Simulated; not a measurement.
# Sr2PbI4: a trial structure relaxed

Where does this trial cell of Sr2PbI4 go when cell and atoms are let free?

Program: an electronic-structure code. Level of theory: DFT PBE+D3(BJ), scalar-relativistic, plane waves, PAW. These are calculated values, not measurements.

**1. The structure to begin with**

The structure is tetragonal, space group P4/mmm (No. 123). Conventional cell: a = 3.786 Å, b = 3.786 Å, c = 13.181 Å, α = 90.00°, β = 90.00°, γ = 90.00°. Around Sr (site symmetry 4mm) lie 1 Pb at 3.06 Å and 8 I at 3.24 Å. Pb (site symmetry 4/mmm) is surrounded by 8 I at 2.95 Å and 2 Sr at 3.06 Å. Around I (site symmetry 4mm) lie 4 Sr at 3.24 Å and 1 I at 3.42 Å. I (site symmetry 4mm) has 1 I at 2.48 Å and 4 Pb at 2.95 Å and 4 Sr at 3.24 Å in its first shell of neighbours.

Coordinates:

```cif
data_structure
_symmetry_space_group_name_H-M 'P 1'
_symmetry_Int_Tables_number 1
_cell_length_a 3.7860
_cell_length_b 3.7860
_cell_length_c 13.1806
_cell_angle_alpha 90.000
_cell_angle_beta 90.000
_cell_angle_gamma 90.000
_cell_volume 188.93
loop_
_atom_site_label
_atom_site_type_symbol
_atom_site_fract_x
_atom_site_fract_y
_atom_site_fract_z
_atom_site_occupancy
Sr1 Sr 0.00000 0.00000 0.76786 1
Sr2 Sr 0.00000 0.00000 0.23214 1
Pb1 Pb 0.00000 0.00000 0.00000 1
I1 I 0.50000 0.50000 0.62974 1
I2 I 0.50000 0.50000 0.90598 1
I3 I 0.50000 0.50000 0.09402 1
I4 I 0.50000 0.50000 0.37026 1
```

The cell is invented: Pb between sheets of the LaI2 type, stage 2 (P4/mmm, No. 123). Lengths come from tabulated atomic sizes and are only a guess.

**2. A first look at the guess**

input.yaml

```yaml
crystal:
  lattice:
    - [3.78597688, 0.0, 0.0]
    - [0.0, 3.78597688, 0.0]
    - [0.0, 0.0, 13.18062377]
  atoms:
    - { symbol: Sr, position: [0.0, 0.0, 0.76785843] }
    - { symbol: Sr, position: [0.0, 0.0, 0.23214157] }
    - { symbol: Pb, position: [0.0, 0.0, 0.0] }
    - { symbol: I, position: [0.5, 0.5, 0.62973589] }
    - { symbol: I, position: [0.5, 0.5, 0.90598097] }
    - { symbol: I, position: [0.5, 0.5, 0.09401903] }
    - { symbol: I, position: [0.5, 0.5, 0.37026411] }
basis:
  ecutwfc: 420
kpoints:
  mp_grid: { grid: [4, 4, 2] }
hamiltonian:
  xc: pbe
  dispersion: d3bj
scf:
  occupations: { method: gaussian, width: 0.1 }
  lower_state_search: "off"
output:
  forces: true
  stress: true
  eigenvalues: true
```

Started as:

```sh
dft run input.yaml --threads 1 --pin off --max-ram 2560MiB --backend cpu --events-out ev --progress --plain --runs-dir out
```

The log of the run (excerpt; [...] marks lines left out):

```text
Warning: RAYON_NUM_THREADS=1 ignored (pool sized by the plan → 1); use --threads N
[...]
Pseudopotentials: kind: paw
Pseudopotential: Sr, paw, valence charge 10, recommended cutoff 420 eV (normal), Sr.paw
Pseudopotential: Pb, paw, valence charge 14, recommended cutoff 420 eV (normal), Pb.paw
Pseudopotential: I, paw, valence charge 17, recommended cutoff 420 eV (normal), I.paw
Functional definition: PBE
[...]
Crystal: 7 atoms, lattice volume = 188.926 Å³
Basis set: ecut = 420 eV, 3685 PW (Γ), exchange–correlation on 54×54×180 points (8 copies of the dense FFT grid, shifted against one another)
Bands: 62, of which v1, the nominal top of the filled ones, is band 51 counted from 1 (50 counted from 0)
Symmetry: 16 space group operations
Space group: P4/mmm (ITA 123), of the structure as read, at distance tolerance 5.7e-5 Å
k-points: 12 of 32
[...]
SCF iter   1: F=—  HF=-49047.748931 eV  |F-HF|=—  |Δ(HF+E_count)|=         —  Δρ=4.60e-3  dr2=1.43e-1  ethr=1.77e-3  ⟨swp⟩=11.2  Hψ=4025  notcnv=0  defer=6
[...]
SCF iter  10: F=-49047.731937 eV  HF=-49047.731937 eV  |F-HF|=2.20e-8  |Δ(HF+E_count)|=   2.64e-8  Δρ=2.79e-6  dr2=3.26e-8  ethr=9.80e-11  ⟨swp⟩=14.4  Hψ=3880  notcnv=0
[...]
SCF converged after 10 iterations
Free energy (F): -49047.731937 eV
[...]
E sigma→0 (E₀):  -49047.716053 eV
Entropy (-TS):   -0.031767 eV (-4.538 meV/atom)
Fermi energy:    12.880789 eV
[...]
--- Forces (eV/Å), atoms counted from 1 ---
  atom   1  Sr     0.00000000     0.00000000    -1.57628335
  atom   2  Sr     0.00000000     0.00000000     1.57628335
  atom   3  Pb    -0.00000000    -0.00000000     0.00000000
  atom   4  I      0.00000000     0.00000000     0.00006936
  atom   5  I      0.00000000     0.00000000   -11.63947925
  atom   6  I      0.00000000     0.00000000    11.63947925
  atom   7  I      0.00000000     0.00000000    -0.00006936
[...]
--- Stress (GPa, compression-positive) ---
       19.372796       0.000000       0.000000
        0.000000      19.372796       0.000000
        0.000000       0.000000      40.582880
  P = ⅓ Tr σ = 26.4428 GPa (264.428 kbar)
--- Band table (eV; the first three rows and the last of 12) ---
[...]
```

Run time: 20 s. Hardware: 1 thread of Intel Xeon at 2.50GHz (Skylake/Cascade Lake), shared host; peak memory 0.5 GiB.

From the probe: pressure 26.4 GPa, largest force 11.64 eV/Å, gap on this mesh none (metal). A cheap, loose relaxation comes first.

**3. Coarse relaxation**

input.yaml: that of step 2 with these lines changed.

```diff
@@ -27 +27,6 @@
   eigenvalues: true
+relax:
+  adjacent_minimum: "off"
+  f_tol: 0.04
+  max_steps: 70
+  cell: { stress_tol: 0.4 }
```

Started as:

```sh
dft run input.yaml --threads 1 --pin off --max-ram 2560MiB --backend cpu --events-out ev --progress --plain --runs-dir out
```

The log of the run:

```text
Warning: RAYON_NUM_THREADS=1 ignored (pool sized by the plan → 1); use --threads N
Engine: dft, x86_64-unknown-linux-gnu
[... 5 set-up lines as earlier in the session ...]
  parameter kappa = 0.804
  parameter beta = 0.06672455060314922
  exchange = pbe_x(kappa = kappa, mu = beta*pi^2/3)
  correlation = pbe_c(beta = beta)
Crystal: 7 atoms, lattice volume = 188.926 Å³
Basis set: ecut = 420 eV, 3685 PW (Γ), exchange–correlation on 54×54×180 points (8 copies of the dense FFT grid, shifted against one another)
Bands: 62, of which v1, the nominal top of the filled ones, is band 51 counted from 1 (50 counted from 0)
[... 2 set-up lines as earlier in the session ...]
k-points: 12 of 32
Non-local potential: Sr, projectors of the file, l = 0: 3, l = 1: 2, l = 2: 2
Non-local potential: Pb, projectors of the file, l = 0: 2, l = 1: 2, l = 2: 2, l = 3: 2
Non-local potential: I, projectors of the file, l = 0: 2, l = 1: 2, l = 2: 2, l = 3: 2
PAW form: soft (Blöchl's): semilocal exchange-correlation on the pseudo side does not see the compensation charge
PAW one-centre angular grid: Sr, 110 points (default); XC on 64 Gauss nodes
PAW one-centre angular grid: Pb, 590 points (default); XC on 64 Gauss nodes
PAW one-centre angular grid: I, 590 points (default); XC on 64 Gauss nodes
Initial density: superposition of atomic densities (neutral atoms: chi_scale 0, normalization atom), corrected by the library's trained network
Initial wavefunctions: pseudopotential atomic-orbital guess
Functional: x = pbe(κ = 0.804, μ = 0.2195149727645171), c = pbe(β = 0.06672455060314922)
SCF iter   1: F=—  HF=-49047.748955 eV  |F-HF|=—  |Δ(HF+E_count)|=         —  Δρ=4.60e-3  dr2=1.43e-1  ethr=1.77e-3  ⟨swp⟩=11.2  Hψ=4025  notcnv=0  defer=6
preconditioner: auto → LDOS  [metal: Δε(μ)=0.054 eV  Ē_g=14.063 eV  σ=0.100 eV  W_gap=0.28  n_scr=50 (ndim 8)  ℏωp=20.6 eV  f_vac=0.070  D(μ)=5.64/eV (n_scr^D=36)  β→1.0]
SCF iter   2: F=—  HF=-49047.735882 eV  |F-HF|=—  |Δ(HF+E_count)|=   1.31e-2  Δρ=2.61e-3  dr2=2.70e-2  ethr=1.40e-4  ⟨swp⟩=3.2  Hψ=1380  notcnv=0  defer=38
SCF iter   3: F=—  HF=-49047.733473 eV  |F-HF|=—  |Δ(HF+E_count)|=   2.41e-3  Δρ=1.37e-3  dr2=8.22e-3  ethr=2.65e-5  ⟨swp⟩=2.0  Hψ=1345  notcnv=0  defer=38
SCF iter   4: F=—  HF=-49047.732138 eV  |F-HF|=—  |Δ(HF+E_count)|=   1.33e-3  Δρ=5.42e-4  dr2=1.26e-3  ethr=8.06e-6  ⟨swp⟩=2.0  Hψ=1322  notcnv=0  defer=38
SCF iter   5: F=—  HF=-49047.731937 eV  |F-HF|=—  |Δ(HF+E_count)|=   2.01e-4  Δρ=1.81e-4  dr2=1.53e-4  ethr=1.24e-6  ⟨swp⟩=2.1  Hψ=1169  notcnv=0  defer=38
SCF iter   6: F=—  HF=-49047.731941 eV  |F-HF|=—  |Δ(HF+E_count)|=   4.25e-6  Δρ=8.27e-5  dr2=1.50e-5  ethr=1.50e-7  ⟨swp⟩=2.8  Hψ=1305  notcnv=0  defer=38
SCF iter   7: F=—  HF=-49047.731937 eV  |F-HF|=—  |Δ(HF+E_count)|=   4.36e-6  Δρ=3.11e-5  dr2=2.87e-6  ethr=1.47e-8  ⟨swp⟩=2.0  Hψ=1361  notcnv=0  defer=36
SCF iter   8: F=—  HF=-49047.731937 eV  |F-HF|=—  |Δ(HF+E_count)|=   1.31e-7  Δρ=1.45e-5  dr2=9.25e-7  ethr=2.82e-9  ⟨swp⟩=2.5  Hψ=1221  notcnv=0  defer=36
SCF iter   9: F=—  HF=-49047.731937 eV  |F-HF|=—  |Δ(HF+E_count)|=   8.69e-8  Δρ=6.08e-6  dr2=2.15e-7  ethr=9.07e-10  ⟨swp⟩=2.0  Hψ=882  notcnv=0  defer=36
SCF iter  10: F=-49047.731937 eV  HF=-49047.731937 eV  |F-HF|=2.17e-8  |Δ(HF+E_count)|=   2.61e-8  Δρ=2.78e-6  dr2=3.23e-8  ethr=9.80e-11  ⟨swp⟩=14.4  Hψ=3859  notcnv=0
SCF 1 converged in 10 iterations: F = -49047.731937 eV  dr2 = 3.23e-8
relax step   1: F+E_penalty+E_count = -49047.73193665 eV  Δ(F+E_penalty+E_count) = +0.000e0 eV  max|allowed force component| = 1.164e1 eV/Å  Δτ_max = 0.0000 Å  P = +26.443 GPa  Ω = 188.926 Å³  (10 SCF iters, dr2 threshold 1.00e-7 eV, accepted)
[... from here on, the SCF cycles and remarks between the steps are left out ...]
relax step   2: F+E_penalty+E_count = -49052.19570107 eV  Δ(F+E_penalty+E_count) = -4.464e0 eV  max|allowed force component| = 3.554e0 eV/Å  Δτ_max = 0.1950 Å  P = +16.299 GPa  Ω = 199.932 Å³  energy of the carried Pulay correction = -1.425e-3 eV  (8 SCF iters, dr2 threshold 7.00e-7 eV, accepted)
relax step   3: F+E_penalty+E_count = -49054.68297788 eV  Δ(F+E_penalty+E_count) = -2.487e0 eV  max|allowed force component| = 1.744e0 eV/Å  Δτ_max = 0.1954 Å  P = +7.682 GPa  Ω = 221.328 Å³  energy of the carried Pulay correction = -3.976e-3 eV  (9 SCF iters, dr2 threshold 7.00e-7 eV, accepted)
relax step   4: F+E_penalty+E_count = -49055.67736705 eV  Δ(F+E_penalty+E_count) = -9.944e-1 eV  max|allowed force component| = 7.886e-1 eV/Å  Δτ_max = 0.0752 Å  P = +2.607 GPa  Ω = 243.237 Å³  energy of the carried Pulay correction = -6.330e-3 eV  (9 SCF iters, dr2 threshold 7.00e-7 eV, accepted)
relax step   5: F+E_penalty+E_count = -49055.96304032 eV  Δ(F+E_penalty+E_count) = -2.857e-1 eV  max|allowed force component| = 2.034e-1 eV/Å  Δτ_max = 0.0962 Å  P = +0.617 GPa  Ω = 254.651 Å³  energy of the carried Pulay correction = -7.466e-3 eV  (9 SCF iters, dr2 threshold 7.00e-7 eV, accepted)
relax step   6: F+E_penalty+E_count = -49055.98566920 eV  Δ(F+E_penalty+E_count) = -2.263e-2 eV  max|allowed force component| = 8.621e-2 eV/Å  Δτ_max = 0.0682 Å  P = -0.210 GPa  Ω = 262.099 Å³  energy of the carried Pulay correction = -8.177e-3 eV  (9 SCF iters, dr2 threshold 7.00e-7 eV, accepted)
relax step   7: F+E_penalty+E_count = -49055.99278878 eV  Δ(F+E_penalty+E_count) = -7.120e-3 eV  max|allowed force component| = 4.155e-2 eV/Å  Δτ_max = 0.0147 Å  P = -0.000 GPa  Ω = 260.014 Å³  energy of the carried Pulay correction = -7.980e-3 eV  (7 SCF iters, dr2 threshold 4.64e-7 eV, accepted)
relax step   8: F+E_penalty+E_count = -49055.99479943 eV  Δ(F+E_penalty+E_count) = -2.011e-3 eV  max|allowed force component| = 4.612e-2 eV/Å  Δτ_max = 0.0212 Å  P = +0.019 GPa  Ω = 259.609 Å³  energy of the carried Pulay correction = -7.942e-3 eV  (9 SCF iters, dr2 threshold 1.08e-7 eV, accepted)
relax step   9: F+E_penalty+E_count = -49056.00080809 eV  Δ(F+E_penalty+E_count) = -6.009e-3 eV  max|allowed force component| = 8.576e-2 eV/Å  Δτ_max = 0.0471 Å  P = +0.184 GPa  Ω = 259.057 Å³  energy of the carried Pulay correction = -7.889e-3 eV  (9 SCF iters, dr2 threshold 1.33e-7 eV, accepted)
relax step  10: F+E_penalty+E_count = -49056.03020415 eV  Δ(F+E_penalty+E_count) = -2.940e-2 eV  max|allowed force component| = 2.238e-1 eV/Å  Δτ_max = 0.0844 Å  P = +0.823 GPa  Ω = 259.188 Å³  energy of the carried Pulay correction = -7.902e-3 eV  (8 SCF iters, dr2 threshold 4.60e-7 eV, accepted)
relax step  11: F+E_penalty+E_count = -49055.98368984 eV  Δ(F+E_penalty+E_count) = +4.651e-2 eV  max|allowed force component| = 4.204e-1 eV/Å  Δτ_max = 0.1941 Å  P = -0.234 GPa  Ω = 262.116 Å³  energy of the carried Pulay correction = -8.178e-3 eV  (9 SCF iters, dr2 threshold 7.00e-7 eV, rejected (line search))
relax step  12: F+E_penalty+E_count = -49056.05771904 eV  Δ(F+E_penalty+E_count) = -2.751e-2 eV  max|allowed force component| = 1.627e-1 eV/Å  Δτ_max = 0.0895 Å  P = -0.504 GPa  Ω = 264.981 Å³  energy of the carried Pulay correction = -8.446e-3 eV  (11 SCF iters, accepted)
relax step  13: F+E_penalty+E_count = -49056.07228666 eV  Δ(F+E_penalty+E_count) = -1.457e-2 eV  max|allowed force component| = 7.081e-2 eV/Å  Δτ_max = 0.0337 Å  P = +0.045 GPa  Ω = 261.653 Å³  energy of the carried Pulay correction = -8.135e-3 eV  (7 SCF iters, dr2 threshold 7.00e-7 eV, accepted)
relax step  14: F+E_penalty+E_count = -49056.07377922 eV  Δ(F+E_penalty+E_count) = -1.493e-3 eV  max|allowed force component| = 2.387e-2 eV/Å  Δτ_max = 0.0192 Å  P = -0.061 GPa  Ω = 262.287 Å³  energy of the carried Pulay correction = -8.194e-3 eV  (6 SCF iters, dr2 threshold 3.13e-7 eV, accepted)
relax step  15: F+E_penalty+E_count = -49056.19340439 eV  Δ(F+E_penalty+E_count) = -1.196e-1 eV  max|allowed force component| = 2.609e-2 eV/Å  Δτ_max = 0.0000 Å  P = +0.750 GPa  Ω = 262.287 Å³  stress off target by 1.69e0 GPa  SCF on the basis re-selected at this cell (its energy is not comparable with the rows above)  (7 SCF iters)
relax step  16: F+E_penalty+E_count = -49056.23743446 eV  Δ(F+E_penalty+E_count) = -4.403e-2 eV  max|allowed force component| = 6.375e-2 eV/Å  Δτ_max = 0.0234 Å  P = +0.329 GPa  Ω = 267.110 Å³  energy of the carried Pulay correction = -4.063e-4 eV  (8 SCF iters, dr2 threshold 7.00e-7 eV, accepted)
relax step  17: F+E_penalty+E_count = -49056.26966527 eV  Δ(F+E_penalty+E_count) = -3.223e-2 eV  max|allowed force component| = 1.861e-2 eV/Å  Δτ_max = 0.0465 Å  P = +0.120 GPa  Ω = 272.210 Å³  energy of the carried Pulay correction = -8.438e-4 eV  (9 SCF iters, dr2 threshold 7.00e-7 eV, accepted)
relax step  18: F+E_penalty+E_count = -49056.27527029 eV  Δ(F+E_penalty+E_count) = -5.605e-3 eV  max|allowed force component| = 1.373e-2 eV/Å  Δτ_max = 0.0332 Å  P = +0.055 GPa  Ω = 275.075 Å³  energy of the carried Pulay correction = -1.093e-3 eV  (10 SCF iters, accepted)
relax step  19: F+E_penalty+E_count = -49056.27620383 eV  Δ(F+E_penalty+E_count) = -9.335e-4 eV  max|allowed force component| = 1.367e-2 eV/Å  Δτ_max = 0.0000 Å  P = +0.053 GPa  Ω = 275.075 Å³  stress off target by 7.61e-2 GPa  SCF on the basis re-selected at this cell (its energy is not comparable with the rows above)  (7 SCF iters)
basis re-selected at this cell: Δ(F+E_penalty+E_count) = -9.335e-4 eV, ΔP = -0.002 GPa vs the last step (what re-selecting the basis moved, of the pressure what is left beyond the Pulay correction that the steps carried, after the strain that the cell walked since its last selection, with what the two solves' SCF thresholds leave and, on support functions, any second-order correction that the steps lacked; it is no measure of the basis error at this ecutwfc). The dense FFT grid was sized anew with the basis: this SCF ran on 27×27×120 points, the steps before it on 30×30×108, so part of this shift can come from that change (see relax.cell in the input reference). This SCF's stress stands 7.61e-2 GPa from its target on what of the cell is left free (relax.cell.stress_tol is 4.00e-1 GPa) and its largest allowed force component is 1.37e-2 eV/Å (relax.f_tol is 4.00e-2 eV/Å): within both
SCF converged after 7 iterations
Free energy (F): -49056.276204 eV
Harris-Foulkes:  -49056.276204 eV  (|F-HF|=1.93e-9)
Internal energy: -49056.244279 eV  (E = F + TS)
E sigma→0 (E₀):  -49056.260241 eV
Entropy (-TS):   -0.031925 eV (-4.561 meV/atom)
Fermi energy:    7.953835 eV
--- Per-component energies (eV) ---
  E_band       = -1800.564128
  E_kinetic    = 1534.019587
  E_local      = -11189.803754  (includes V_loc(G=0)·N_el)
  E_nonlocal   = 390.733357
  E_hartree    = 5259.252211
  E_xc         = -1079.936314
  E_vxc        = -971.291419  (∫ρ·V_xc dr)
  E_paw        = -35060.137297  (= ΣΔE_a)
  E_vpaw       = -2082.725060  (= ΣTr[D̂ρ^β])
  E_aug_tail   = 0.000106  (compensation charges beyond the density's cutoff)
  E_ewald      = -8908.138257
  E_disp       = -2.233919  (pairwise vdW)
  E_smearing   = -0.031925  (= −TS)
  E_closure    = 0.000000  (closes the sum)
  Σ components = -49056.276204   (vs F -49056.276204, Δ=0.00e0)
--- Forces (eV/Å), atoms counted from 1 ---
  atom   1  Sr     0.00000000     0.00000000    -0.00239666
  atom   2  Sr     0.00000000     0.00000000     0.00239666
  atom   3  Pb     0.00000000     0.00000000     0.00000000
  atom   4  I      0.00000000     0.00000000     0.00175371
  atom   5  I      0.00000000     0.00000000    -0.01367450
  atom   6  I      0.00000000     0.00000000     0.01367450
  atom   7  I      0.00000000     0.00000000    -0.00175371
  max |Σ_I F_I| component: 4.34e-19 eV/Å
--- Stress (GPa, compression-positive) ---
        0.040833       0.000000       0.000000
        0.000000       0.040833       0.000000
        0.000000       0.000000       0.076108
  P = ⅓ Tr σ = 0.0526 GPa (0.526 kbar)
--- Band table (eV; the first three rows and the last of 12) ---
  k-point 0: bands = ["-38.2213", "-38.2213", "-38.2213", "-38.2213", "-38.2169", "-38.2169", "-38.2168", "-38.2168", "-38.2155", "-38.2155", "-37.8975", "-37.8975", "-37.8963", "-37.8962", "-37.8871", "-37.8871", "-37.8870", "-37.8870", "-37.8836", "-37.8832", "-28.8535", "-28.8535", "-10.9116", "-10.9112", "-10.7909", "-10.7909", "-10.7909", "-10.7909", "-9.7217", "-9.7204", "-9.6833", "-9.6833", "-9.6484", "-6.2921", "-6.2480", "-5.7962", "-5.7064", "-1.2913", "2.7006", "2.7421", "4.6784", "4.8271", "4.9087", "4.9087", "4.9700", "4.9700", "5.2156", "5.2156", "5.2990", "5.2990", "7.9004", "8.0797", "8.0844", "9.4023", "9.8933", "9.9017", "10.2253", "10.2253", "10.8440", "11.2314", "11.8112", "11.8116"]
[... 3 lines left out ...]
--- Relaxed structure (17 steps of the walk, 16 accepted, 2 SCFs on fresh bases) ---
  F+E_penalty+E_count = -49056.27620383 eV   max|allowed force component| = 1.367e-2 eV/Å   (the final SCF, on the basis selected at the relaxed cell)
  cell:  # Å, volume = 275.0747 Å³
    - [4.00295812451008, -1.779026917753361e-33, 0.0]
    - [-1.779026917753361e-33, 4.00295812451008, 0.0]
    - [0.0, 0.0, 17.166765839962267]
  atoms:
    - { symbol: Sr, position: [-1.942402949577503e-34, -6.983282800088646e-36, 0.7294348931150386] }
    - { symbol: Sr, position: [-1.6552651222486542e-34, -1.4633667818884948e-35, 0.2705651068849613] }
    - { symbol: Pb, position: [1.5489545771822645e-34, 3.007637449875578e-35, -4.700415620490362e-20] }
    - { symbol: I, position: [0.5, 0.5, 0.6194882787868229] }
    - { symbol: I, position: [0.5, 0.5, 0.8431052382454497] }
    - { symbol: I, position: [0.5, 0.5, 0.15689476175455028] }
    - { symbol: I, position: [0.5, 0.5, 0.38051172121317706] }
```

It took 7.4 min on 1 thread of Intel Xeon at 2.50GHz (Skylake/Cascade Lake), shared host; peak memory 0.6 GiB.

Step by step:

| step | energy from step 1 (eV/cell) | largest force component (eV/Å) | pressure (GPa) | volume (Å³) |
| --- | --- | --- | --- | --- |
| 1 | 0.0000 | 11.6395 | 26.44 | 188.93 |
| 2 | -4.4638 | 3.5538 | 16.30 | 199.93 |
| 3 | -6.9510 | 1.7439 | 7.68 | 221.33 |
| 4 | -7.9454 | 0.7886 | 2.61 | 243.24 |
| 5 | -8.2311 | 0.2034 | 0.62 | 254.65 |
| 6 | -8.2537 | 0.0862 | -0.21 | 262.10 |
| 7 | -8.2609 | 0.0415 | 0.00 | 260.01 |
| 8 | -8.2629 | 0.0461 | 0.02 | 259.61 |
| 9 | -8.2689 | 0.0858 | 0.18 | 259.06 |
| 10 | -8.2983 | 0.2238 | 0.82 | 259.19 |
| 11 | -8.2518 | 0.4204 | -0.23 | 262.12 |
| 12 | -8.3258 | 0.1627 | -0.50 | 264.98 |
| 13 | -8.3404 | 0.0708 | 0.05 | 261.65 |
| 14 | -8.3418 | 0.0239 | -0.06 | 262.29 |
| 15 | -8.4615 | 0.0261 | 0.75 | 262.29 |
| 16 | -8.5055 | 0.0637 | 0.33 | 267.11 |
| 17 | -8.5377 | 0.0186 | 0.12 | 272.21 |
| 18 | -8.5433 | 0.0137 | 0.05 | 275.07 |
| 19 | -8.5443 | 0.0137 | 0.05 | 275.07 |

Step 1 is the start. Steps 15, 19 each repeat the geometry before them on a plane-wave basis chosen anew, so the energy can jump there without any move. Step 11 was tried and not accepted.

|  | before | after | change |
| --- | --- | --- | --- |
| a (Å) | 3.786 | 4.003 | +5.7 % |
| b (Å) | 3.786 | 4.003 | +5.7 % |
| c (Å) | 13.181 | 17.167 | +30.2 % |
| volume (Å³/atom) | 26.99 | 39.30 | +45.6 % |
| shortest distance (Å) | 2.478 | 3.402 | +37.3 % |
| space group (0.01 Å) | P4/mmm | P4/mmm | same |

Forces and stress were held to the start's 16 operations: a distortion of lower symmetry was not tested.

(Part 1 of 2 ends here.)
